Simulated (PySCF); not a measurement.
# One shape, several levels: C2F6 (SMILES FC(F)(F)C(F)(F)F)

Aim: a comparison of 6 runs (B2PLYP/6-31G*, BLYP/6-31G*, M06-L/6-31G*, TPSS/6-31G*, r2SCAN/6-31G*, revPBE/6-31G*) of C2F6. 

The results are computed with PySCF 2.14.0.

2 further runs of the same task are left out: 2 set aside as unsound or not needed.

### 1 The molecule

C2F6 has 8 atoms, charge 0, and is taken as a singlet. As SMILES, `FC(F)(F)C(F)(F)F`. The C2–F4 distance was set to 1.988 Å, away from the relaxed value. At this shape a bond of the SMILES string is far longer than usual.

Bond lengths: F1–C2 1.325 Å, C2–F3 1.325 Å, C2–C5 1.549 Å, C5–F6 1.325 Å, C5–F7 1.325 Å, C5–F8 1.325 Å. Angles: F1–C2–F3 109.1°, F1–C2–C5 109.8°, F3–C2–C5 109.8°, C2–C5–F6 109.8°, C2–C5–F7 109.8°, C2–C5–F8 109.8°, F6–C5–F7 109.1°, F6–C5–F8 109.1°, F7–C5–F8 109.1°. A long bond or contact: C2–F4 1.988 Å.

### 2 A single-point energy at B2PLYP/6-31G(d) (spherical functions) (run 1)

Input file run.py:

```python
from pyscf import gto, dft, mp

mol = gto.M(
    atom='''
F      1.157617    -0.227594     1.525163
C      0.754697     0.142366     0.318253
F      1.688117     0.900946    -0.237757
F      0.478560    -1.476610    -0.801220
C     -0.570623     0.936936     0.428053
F     -0.384953     2.019336     1.169523
F     -0.976633     1.301866    -0.779337
F     -1.502453     0.180416     0.989473
''',
    verbose=4,
    spin=0,
    max_memory=1860,
    charge=0,
    basis='6-31g*',
)

mf = dft.RKS(mol)
mf.xc = '0.53*HF + 0.47*B88, 0.73*LYP'
mf.conv_tol = 1e-10
mf.grids.level = 5
mf.kernel()
if not mf.converged:
    mf = mf.newton().run(mf.mo_coeff, mf.mo_occ)

pt = mp.MP2(mf, frozen=8).run()
e_final = mf.e_tot + 0.27 * pt.e_corr
print('PT2 part  %.8f' % (0.27 * pt.e_corr))
print('E(%s) = %.9f' % ('B2PLYP', e_final))
```

The run is started by

```
$ OMP_NUM_THREADS=1 python run.py
```

Standard output:

```text
PySCF version 2.14.0

[... 86 lines left out ...]
converged SCF energy = -674.194516357719
[... 1 line left out ...]
******** <class 'pyscf.mp.mp2.RMP2'> ********
nocc = 25, nmo = 104
frozen orbitals 8
E(RMP2) = -675.780326819236  E_corr = -1.58581046151679
E(SCS-RMP2) = -675.711733513792  E_corr = -1.51721715607236
E_corr(same-spin) = -0.445102382016685
E_corr(oppo-spin) = -1.14070807950011
PT2 part  -0.42816882
E(B2PLYP) = -674.622685182
```

Wall time 81 s (1 thread of Intel Xeon at 2.50GHz (Skylake/Cascade Lake), shared host); peak memory 0.62 GiB.

### 3 A single-point energy at BLYP/6-31G(d) (spherical functions) (run 2)

Input file input.py:

```python
from pyscf import gto, dft

mol = gto.Mole()
mol.atom = '''
F      1.157617    -0.227594     1.525163
C      0.754697     0.142366     0.318253
F      1.688117     0.900946    -0.237757
F      0.478560    -1.476610    -0.801220
C     -0.570623     0.936936     0.428053
F     -0.384953     2.019336     1.169523
F     -0.976633     1.301866    -0.779337
F     -1.502453     0.180416     0.989473
'''
mol.spin = 0
mol.charge = 0
mol.verbose = 3
mol.basis = '6-31g*'
mol.max_memory = 1860
mol.build()

ks = dft.RKS(mol, xc='blyp')
ks.grids.level = 5
ks.conv_tol = 1e-10
ks.kernel()
if not ks.converged:
    ks = ks.newton().run(ks.mo_coeff, ks.mo_occ)

e_final = ks.e_tot
print('Final energy', e_final)
```

The run is started by

```
$ OMP_NUM_THREADS=1 python input.py
```

Standard output:

```text
converged SCF energy = -675.08522598041
Final energy -675.0852259804103
```

It took 95 s on 1 thread of Intel Xeon at 2.50GHz (Skylake/Cascade Lake), shared host; peak memory 0.61 GiB.

Runs 3 to 5 aren't shown in full; the table further down has their settings and results.

### 4 The energy at revPBE/6-31G(d) (spherical functions) (run 6)

Input file calc.py:

```python
from pyscf import gto, dft

molecule = gto.Mole()
molecule.atom = '''
F      2.187579    -0.430090     2.882140
C      1.426171     0.269033     0.601411
F      3.190079     1.702541    -0.449296
F      0.904347    -2.790388    -1.514086
C     -1.078321     1.770552     0.808903
F     -0.727456     3.815992     2.210078
F     -1.845569     2.460170    -1.472733
F     -2.839225     0.340937     1.869833
'''
molecule.verbose = 4
molecule.max_memory = 1860
molecule.basis = '6-31g*'
molecule.unit = 'bohr'
molecule.build()

calc0 = dft.RKS(molecule)
calc0.xc = 'revpbe'
calc0.grids.level = 5
calc0.conv_tol = 1e-10
calc0.kernel()
if not calc0.converged:
    calc0 = calc0.newton().run(calc0.mo_coeff, calc0.mo_occ)

e_tot = calc0.e_tot
print(f'total energy: {e_tot:.8f} hartree')
```

The run is started by

```
$ OMP_NUM_THREADS=1 python calc.py
```

Standard output:

```text
PySCF version 2.14.0

[... 84 lines left out ...]
converged SCF energy = -674.940010623999
total energy: -674.94001062 hartree
```

It took 86 s on 1 thread of Intel Xeon at 2.50GHz (Skylake/Cascade Lake), shared host; peak memory 0.62 GiB.

### 5 The series

| run | level | frozen core orbitals | energy (Eh) | dipole moment (D) | HOMO energy (eV) | LUMO energy (eV) | wall time |
| --- | --- | --- | --- | --- | --- | --- | --- |
| 1 | B2PLYP/6-31G* (spherical functions) | 8 | -674.622685 | 2.60 | -12.02 | -1.96 | 81 s |
| 2 | BLYP/6-31G* (spherical functions) | – | -675.085226 | 2.48 | -7.20 | -4.02 | 95 s |
| 3 | M06-L/6-31G* (spherical functions) | – | -675.084793 | 2.53 | -8.11 | -4.30 | 2.1 min |
| 4 | TPSS/6-31G* (spherical functions) | – | -675.207973 | 2.50 | -7.58 | -4.15 | 2.4 min |
| 5 | r2SCAN/6-31G* (spherical functions) | – | -674.876982 | 2.58 | -8.04 | -4.25 | 2.1 min |
| 6 | revPBE/6-31G* (spherical functions) | – | -674.940011 | 2.53 | -7.23 | -4.05 | 86 s |

### 6 What came out

| quantity | value |
| --- | --- |
| run 6: total energy | -674.94001 Eh |
| run 6: dipole moment | 2.53 D |
| run 6: HOMO energy | -7.23 eV |
| run 6: LUMO energy | -4.05 eV |
| run 6: HOMO–LUMO gap | 3.19 eV |

What this shows: The dipole moment (its size) runs from 2.48 D (BLYP/6-31G*) to 2.60 D (B2PLYP/6-31G*). A double hybrid's value is that of its SCF part. The HOMO–LUMO gap runs from 3.18 eV (BLYP/6-31G*) to 10.06 eV (B2PLYP/6-31G*). Totals of different functionals can't be ranked against each other. All runs together took 11 min, the longest 2.4 min.
